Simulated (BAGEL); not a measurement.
# HF/def2-SVP (density fitting with cc-pvqz-jkfit) run of GeSiNH7 (SMILES [SiH3][NH][GeH3])

What is the vertical singlet–triplet gap of GeSiNH7 at HF/def2-SVP (density fitting with cc-pvqz-jkfit)? 

The results are computed with BAGEL 1.2.2.

4 further runs of the same task are left out: 3 that didn't finish, 1 set aside as unsound or not needed.

**1. The molecule**

The species is GeSiNH7 (10 atoms), meant as a singlet with charge 0. As SMILES, `[SiH3][NH][GeH3]`. The coordinates come from a PBE0-D4/def2-TZVP relaxation.

Bond lengths: Si1–N2 1.718 Å, N2–Ge3 1.839 Å, Si1–H4 1.486 Å, Si1–H5 1.489 Å, Si1–H6 1.492 Å, N2–H7 1.009 Å, Ge3–H8 1.534 Å, Ge3–H9 1.543 Å, Ge3–H10 1.538 Å. Some angles: Si1–N2–Ge3 127.5°, Si1–N2–H7 117.0°, Ge3–N2–H7 114.2°, N2–Si1–H4 107.3°, N2–Si1–H5 110.3°, N2–Si1–H6 114.2°, N2–Ge3–H8 106.7°, N2–Ge3–H9 111.7°, N2–Ge3–H10 108.4°, H4–Si1–H5 110.0°.

**2. A single-point energy at HF/def2-SVP (density fitting with cc-pvqz-jkfit)**

The input, input.json:

```json
{ "bagel": [

{
  "title": "molecule",
  "basis": "svp",
  "df_basis": "cc-pvqz-jkfit",
  "angstrom": true,
  "geometry": [
    { "atom": "Si", "xyz": [      -1.146800,       0.522200,      -0.945600 ] },
    { "atom": "N", "xyz": [       0.461400,       0.319100,      -0.375700 ] },
    { "atom": "Ge", "xyz": [       1.020100,      -0.675800,       1.066200 ] },
    { "atom": "H", "xyz": [      -1.923700,      -0.668500,      -0.512900 ] },
    { "atom": "H", "xyz": [      -1.160200,       0.627200,      -2.430500 ] },
    { "atom": "H", "xyz": [      -1.835500,       1.735800,      -0.416100 ] },
    { "atom": "H", "xyz": [       1.159100,       0.952900,      -0.736500 ] },
    { "atom": "H", "xyz": [      -0.018900,      -1.787400,       1.262400 ] },
    { "atom": "H", "xyz": [       1.119900,       0.180400,       2.345600 ] },
    { "atom": "H", "xyz": [       2.407800,      -1.257200,       0.745900 ] }
  ]
},

{
  "title": "hf"
},

{
  "title": "print",
  "file": "orbitals.molden",
  "orbitals": true
}

]}
```

The run is started by

```sh
$ BAGEL_NUM_THREADS=1 BAGEL input.json > input.out
```

What it wrote:

```text
* using 1 threads per process

  ===============================================================
  ===============================================================

  *** Geometry ***

  { "atom" : "Si", "xyz" : [     -2.167138,      0.986815,     -1.786925 ] },
  { "atom" : "N", "xyz" : [      0.871920,      0.603012,     -0.709970 ] },
  { "atom" : "Ge", "xyz" : [      1.927710,     -1.277077,      2.014826 ] },
  { "atom" : "H", "xyz" : [     -3.635266,     -1.263282,     -0.969241 ] },
  { "atom" : "H", "xyz" : [     -2.192460,      1.185236,     -4.592979 ] },
  { "atom" : "H", "xyz" : [     -3.468592,      3.280187,     -0.786315 ] },
  { "atom" : "H", "xyz" : [      2.190382,      1.800720,     -1.391783 ] },
  { "atom" : "H", "xyz" : [     -0.035716,     -3.377696,      2.385590 ] },
  { "atom" : "H", "xyz" : [      2.116304,      0.340907,      4.432542 ] },
  { "atom" : "H", "xyz" : [      4.550083,     -2.375764,      1.409547 ] },

  Number of auxiliary basis functions:      829

  Since a DF basis is specified, we compute 2- and 3-index integrals:
    o Being stored without compression. Storage requirement is 0.065 GB

  Number of basis functions:       99
  Number of electrons      :       60

    * METHOD: MOLECULE                             0.89

  *** RHF ***

  === Nuclear Repulsion ===
   261.2513747906

      * DIIS with orbital gradients will be used.

  === RHF iteration (svp) ===
      0      -2422.30749584          0.01326404           0.21
      1      -2422.39890901          0.00880608           0.20
      2      -2422.44596907          0.00109181           0.21
      3      -2422.44730847          0.00011008           0.24
      4      -2422.44732167          0.00003839           0.22
      5      -2422.44732280          0.00001060           0.19
      6      -2422.44732291          0.00000263           0.19
      7      -2422.44732292          0.00000081           0.19
      8      -2422.44732292          0.00000031           0.19
      9      -2422.44732292          0.00000013           0.19
     10      -2422.44732292          0.00000003           0.19
     11      -2422.44732292          0.00000001           0.19
     12      -2422.44732292          0.00000000           0.19
    * SCF iteration converged.

    * Permanent dipole moment:
           (   -0.392225,    -0.105006,    -0.076341) a.u.

    * METHOD: HF                                   3.08

    * METHOD: PRINT                                0.02

  ===============================================================
```

Run time: 4.8 s. Hardware: 1 thread of Intel Xeon Platinum 8375C at 2.90GHz (Ice Lake), shared host; peak memory 0.23 GiB.

**3. The triplet at the same level**

The input, calc.json:

```json
{ "bagel" : [

{
  "title" : "molecule",
  "basis" : "svp",
  "df_basis" : "cc-pvqz-jkfit",
  "angstrom" : true,
  "geometry" : [
    { "atom" : "Si", "xyz" : [      -1.146800,       0.522200,      -0.945600 ] },
    { "atom" : "N", "xyz" : [       0.461400,       0.319100,      -0.375700 ] },
    { "atom" : "Ge", "xyz" : [       1.020100,      -0.675800,       1.066200 ] },
    { "atom" : "H", "xyz" : [      -1.923700,      -0.668500,      -0.512900 ] },
    { "atom" : "H", "xyz" : [      -1.160200,       0.627200,      -2.430500 ] },
    { "atom" : "H", "xyz" : [      -1.835500,       1.735800,      -0.416100 ] },
    { "atom" : "H", "xyz" : [       1.159100,       0.952900,      -0.736500 ] },
    { "atom" : "H", "xyz" : [      -0.018900,      -1.787400,       1.262400 ] },
    { "atom" : "H", "xyz" : [       1.119900,       0.180400,       2.345600 ] },
    { "atom" : "H", "xyz" : [       2.407800,      -1.257200,       0.745900 ] }
  ]
},

{
  "title" : "uhf",
  "nopen" : 2
},

{
  "title" : "print",
  "file" : "orbitals.molden",
  "orbitals" : true
}

]}
```

The run is started by

```sh
$ BAGEL_NUM_THREADS=1 BAGEL calc.json > calc.out
```

What it wrote:

```text
* using 1 threads per process

  ===============================================================
  ===============================================================

  *** Geometry ***

  { "atom" : "Si", "xyz" : [     -2.167138,      0.986815,     -1.786925 ] },
  { "atom" : "N", "xyz" : [      0.871920,      0.603012,     -0.709970 ] },
  { "atom" : "Ge", "xyz" : [      1.927710,     -1.277077,      2.014826 ] },
  { "atom" : "H", "xyz" : [     -3.635266,     -1.263282,     -0.969241 ] },
  { "atom" : "H", "xyz" : [     -2.192460,      1.185236,     -4.592979 ] },
  { "atom" : "H", "xyz" : [     -3.468592,      3.280187,     -0.786315 ] },
  { "atom" : "H", "xyz" : [      2.190382,      1.800720,     -1.391783 ] },
  { "atom" : "H", "xyz" : [     -0.035716,     -3.377696,      2.385590 ] },
  { "atom" : "H", "xyz" : [      2.116304,      0.340907,      4.432542 ] },
  { "atom" : "H", "xyz" : [      4.550083,     -2.375764,      1.409547 ] },

  Number of auxiliary basis functions:      829

  Since a DF basis is specified, we compute 2- and 3-index integrals:
    o Being stored without compression. Storage requirement is 0.065 GB

  Number of basis functions:       99
  Number of electrons      :       60

    * METHOD: MOLECULE                             0.85

  *** Open-shell HF ***

  === Nuclear Repulsion ===
   261.2513747906

      * DIIS with orbital gradients will be used.

  === UHF iteration (svp) ===
      0      -2422.02533658          0.02377572           0.39
      1      -2422.12849180          0.02039363           0.39
      2      -2422.18323953          0.01332824           0.40
      3      -2422.22343308          0.00262213           0.38
      4      -2422.23117804          0.00084493           0.37
      5      -2422.23226313          0.00029684           0.37
      6      -2422.23246289          0.00014993           0.39
      7      -2422.23258703          0.00008551           0.38
      8      -2422.23262879          0.00003281           0.38
      9      -2422.23263256          0.00001381           0.38
     10      -2422.23263351          0.00000719           0.40
     11      -2422.23263400          0.00000446           0.38
     12      -2422.23263419          0.00000221           0.38
     13      -2422.23263422          0.00000145           0.38
     14      -2422.23263423          0.00000101           0.38
     15      -2422.23263424          0.00000060           0.38
     16      -2422.23263424          0.00000037           0.37
     17      -2422.23263424          0.00000019           0.38
     18      -2422.23263424          0.00000012           0.38
     19      -2422.23263424          0.00000006           0.39
     20      -2422.23263424          0.00000004           0.39
     21      -2422.23263424          0.00000002           0.38
     22      -2422.23263424          0.00000001           0.39
     23      -2422.23263424          0.00000001           0.37
    * SCF iteration converged.

    * S^2 (UHF) is 2.0109

    * Permanent dipole moment:
           (    0.081716,    -0.085516,     0.271995) a.u.

    * METHOD: UHF                                  9.59

    * METHOD: PRINT                                0.02

  ===============================================================
```

It took 11 s on 1 thread of Intel Xeon Platinum 8375C at 2.90GHz (Ice Lake), shared host; peak memory 0.23 GiB.

**4. Summary of results**

Level: HF/def2-SVP (density fitting with cc-pvqz-jkfit).

| quantity | value |
| --- | --- |
| singlet: total energy | -2422.44732 Eh |
| singlet: dipole moment | 1.05 D |
| singlet: HOMO energy | -10.54 eV |
| singlet: LUMO energy | 3.63 eV |
| singlet: HOMO–LUMO gap | 14.17 eV |
| triplet: total energy | -2422.23263 Eh |
| triplet: dipole moment | 0.75 D |
| triplet: ⟨S²⟩ | 2.011 |
| vertical energy of the triplet above the singlet | 5.842 eV |

What this shows: At this shape the triplet lies 5.84 eV (135 kcal/mol) above the singlet.
